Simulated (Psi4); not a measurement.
# M06-2X/def2-SVP (core potential) run of CHI3 (iodoform)

Aim: the vertical ionisation energy of CHI3 (iodoform) at M06-2X/def2-SVP (core potential), from 2 runs. 

The results are computed with Psi4 1.11.

2 further runs of the same task are left out: 2 set aside as unsound or not needed.

## Step 1: The molecule

The species is CHI3 (5 atoms), meant as a singlet with charge 0. As SMILES, `IC(I)I`. The coordinates come from a PBE0-D4/def2-TZVP relaxation.

Bond lengths: I1–C2 2.129 Å, C2–I3 2.129 Å, C2–I4 2.129 Å, C2–H5 1.083 Å. Angles: I1–C2–I3 112.7°, I1–C2–I4 112.7°, I3–C2–I4 112.7°, I1–C2–H5 106.0°, I3–C2–H5 106.0°, I4–C2–H5 106.0°.

## Step 2: Energy and forces at M06-2X/def2-SVP (core potential)

Contents of calc.py:

```python
import psi4

psi4.set_memory(2200000000)
psi4.set_num_threads(1)
psi4.set_output_file('run.log', False)

geom = psi4.geometry("""
0 1
I
C 1 2.129031
I 2 2.129028 1 112.67587
I 2 2.129035 3 112.67511 1 -128.8588
H 2 1.083333 3 106.03859 4 -115.56958
symmetry c1
no_reorient
no_com
""")

psi4.set_options({
    'basis': 'def2-SVP',
    'reference': 'rks',
    'puream': True,
    'e_convergence': 1e-09,
    'd_convergence': 1e-08,
    'scf_type': 'pk',
    'dft_radial_points': 99,
    'dft_spherical_points': 590,
})

energy_value, wavefunction = psi4.gradient("m06-2x", return_wfn=True)
psi4.oeprop(wavefunction, "WIBERG_LOWDIN_INDICES", "QUADRUPOLE", "LOWDIN_CHARGES")
print('gradient / Eh bohr^-1')
print(energy_value.np.round(6))
print(f'energy = {wavefunction.energy():.10f} Eh')
```

The run is started by

```
$ python calc.py
```

run.log:

```text
[...]
    !!!  WARNING: ECP capability is in beta. Please check occupations closely.  !!!
[...]
  Running in c1 symmetry.
[...]
  Nuclear repulsion =  409.762952546906149
[...]
  Multiplicity = 1
[...]
  Nalpha       = 41
  Nbeta        = 41
[...]
    Number of basis functions: 97
[...]
   @RKS iter   1:  -931.27159061734676   -8.53814e+00   6.52382e-03 DIIS/ADIIS
[...]
   @RKS iter  11:  -931.50268049520628   -9.77707e-12   5.08463e-09 DIIS
[...]
    Orbital Energies [Eh]
    ---------------------
    Doubly Occupied:
       1A    -10.689430     2A     -7.119730     3A     -7.119728
       4A     -7.119725     5A     -5.117314     6A     -5.117313
       7A     -5.117308     8A     -5.101300     9A     -5.101296
      10A     -5.101295    11A     -5.101257    12A     -5.101256
      13A     -5.101252    14A     -2.085605    15A     -2.085416
      16A     -2.085414    17A     -2.079939    18A     -2.079937
      19A     -2.079860    20A     -2.079837    21A     -2.079813
      22A     -2.079812    23A     -2.066628    24A     -2.066627
      25A     -2.066626    26A     -2.066619    27A     -2.066618
      28A     -2.066617    29A     -0.905965    30A     -0.795860
      31A     -0.795857    32A     -0.688620    33A     -0.516553
      34A     -0.459266    35A     -0.459262    36A     -0.345967
[...]
  @RKS Final Energy:  -931.50268049520628
   => Energetics <=
    Nuclear Repulsion Energy =            409.7629525469061491
    One-Electron Energy =               -2422.8604448656760724
    Two-Electron Energy =                1116.5387745126120080
    DFT Exchange-Correlation Energy =     -34.9439626890481776
    Empirical Dispersion Energy =           0.0000000000000000
    VV10 Nonlocal Energy =                  0.0000000000000000
    Total Energy =                       -931.5026804952061639
[...]
  -Total Gradient:
     Atom            X                  Y                   Z
    ------   -----------------  -----------------  -----------------
       1        0.000455100561    -0.000220178034     0.006003425315
       2       -0.001889790109     0.000901466341     0.000582189927
       3        0.000450602158     0.005455546582    -0.002520004945
       4       -0.003975763768    -0.003777680225    -0.002513585709
       5        0.004895498976    -0.002341707313    -0.001565783482
[...]
 Multipole Moments:
 ------------------------------------------------------------------------------------
     Multipole            Electronic (a.u.)      Nuclear  (a.u.)        Total (a.u.)
 ------------------------------------------------------------------------------------
 L = 1.  Multiply by 2.5417464519 to convert [e a0] to [Debye]
 Dipole X            :          5.3265964           -5.5368901           -0.2102937
 Dipole Y            :         -2.5489443            2.6494869            0.1005426
 Dipole Z            :         -1.6973377            1.7642870            0.0669493
 Magnitude           :                                                    0.2425169
 L = 2.  Multiply by 1.3450342976 to convert [e a0^2] to [Debye ang]
 Quadrupole XX       :       -215.3628743          151.8331849          -63.5296894
 Quadrupole XY       :       -195.2294736          195.6290859            0.3996124
[...]
```

The script printed:

```text
gradient / Eh bohr^-1
[[ 0.000455 -0.00022   0.006003]
 [-0.00189   0.000901  0.000582]
 [ 0.000451  0.005456 -0.00252 ]
 [-0.003976 -0.003778 -0.002514]
 [ 0.004895 -0.002342 -0.001566]]
energy = -931.5026804952 Eh
```

Wall time 47 s (1 thread of Intel Xeon Platinum 8375C at 2.90GHz (Ice Lake), shared host); peak memory 1.1 GiB.

## Step 3: The doublet cation: the energy at UM06-2X/def2-SVP (core potential)

Contents of chi3.dat:

```
memory 2.2 GB

molecule {
  1 2
  I
  C 1 2.129031
  I 2 2.129028 1 112.67587
  I 2 2.129035 3 112.67511 1 -128.8588
  H 2 1.083333 3 106.03859 4 -115.56958
  symmetry c1
  no_reorient
  no_com
}

set basis def2-SVP
set reference uks
set puream true
set e_convergence 1e-09
set d_convergence 1e-08
set scf_type pk
set dft_radial_points 99
set dft_spherical_points 590
set maxiter 100

e, wfn = energy("m06-2x", return_wfn=True)
print_variables()
```

The run is started by

```
$ psi4 -n 1 chi3.dat chi3.out
```

chi3.out:

```text
[...]
    !!!  WARNING: ECP capability is in beta. Please check occupations closely.  !!!
[...]
  Running in c1 symmetry.
[...]
  Nuclear repulsion =  409.762952546906149
[...]
  Multiplicity = 2
[...]
  Nalpha       = 41
  Nbeta        = 40
[...]
    Number of basis functions: 97
[...]
   @UKS iter   1:  -931.00505996114555   -8.27161e+00   5.43014e-03 DIIS/ADIIS
[...]
   @UKS iter  30:  -931.15373324811651   -1.45519e-11   8.81119e-09 DIIS
[...]
   @S^2 Observed:                7.544202293E-01
[...]
    Orbital Energies [Eh]
    ---------------------
    Alpha Occupied:
       1A    -10.875767     2A     -7.329960     3A     -7.329951
       4A     -7.329934     5A     -5.325143     6A     -5.325134
       7A     -5.325119     8A     -5.317469     9A     -5.317458
      10A     -5.317439    11A     -5.308095    12A     -5.308086
      13A     -5.308070    14A     -2.295410    15A     -2.295256
      16A     -2.295240    17A     -2.293417    18A     -2.293402
      19A     -2.293313    20A     -2.285561    21A     -2.285520
      22A     -2.285506    23A     -2.279304    24A     -2.279294
      25A     -2.279274    26A     -2.278025    27A     -2.277999
      28A     -2.277981    29A     -1.104548    30A     -1.003716
      31A     -1.003702    32A     -0.883349    33A     -0.705380
      34A     -0.654827    35A     -0.654823    36A     -0.548419
[...]
  @UKS Final Energy:  -931.15373324811651
   => Energetics <=
    Nuclear Repulsion Energy =            409.7629525469061491
    One-Electron Energy =               -2406.1486908917972869
    Two-Electron Energy =                1100.0150215253522674
    DFT Exchange-Correlation Energy =     -34.7830164285775680
    Empirical Dispersion Energy =           0.0000000000000000
    VV10 Nonlocal Energy =                  0.0000000000000000
    Total Energy =                       -931.1537332481165095
[...]
 Multipole Moments:
 ------------------------------------------------------------------------------------
     Multipole            Electronic (a.u.)      Nuclear  (a.u.)        Total (a.u.)
 ------------------------------------------------------------------------------------
 L = 1.  Multiply by 2.5417464519 to convert [e a0] to [Debye]
 Dipole X            :          5.3061364           -5.5368901           -0.2307538
 Dipole Y            :         -2.5392744            2.6494869            0.1102125
 Dipole Z            :         -1.6905047            1.7642870            0.0737823
 Magnitude           :                                                    0.2661539
[...]
```

Run time: 87 s. Hardware: 1 thread of Intel Xeon Platinum 8375C at 2.90GHz (Ice Lake), shared host; peak memory 1.1 GiB.

## Step 4: Results

Level: M06-2X/def2-SVP (core potential).

| quantity | value |
| --- | --- |
| singlet CHI3: total energy | -931.50268 Eh |
| singlet CHI3: dipole moment | 0.62 D |
| singlet CHI3: HOMO energy | -8.32 eV |
| singlet CHI3: LUMO energy | -1.76 eV |
| singlet CHI3: HOMO–LUMO gap | 6.56 eV |
| singlet CHI3: largest force on an atom | 0.310 eV/Å |
| doublet cation: total energy | -931.15373 Eh |
| doublet cation: HOMO energy (highest over α and β) | -13.51 eV |
| doublet cation: LUMO energy (lowest over α and β) | -10.61 eV |
| doublet cation: ⟨S²⟩ | 0.754 |
| vertical ionisation energy (to the doublet cation) | 9.495 eV |

In words: Removing an electron at fixed nuclei costs 9.50 eV (916 kJ/mol). The largest force (singlet CHI3) is 0.31 eV/Å: the shape isn't a stationary point for this species at this level. −ε(HOMO) before ionisation, 8.32 eV, is 1.17 eV below this ionisation energy.
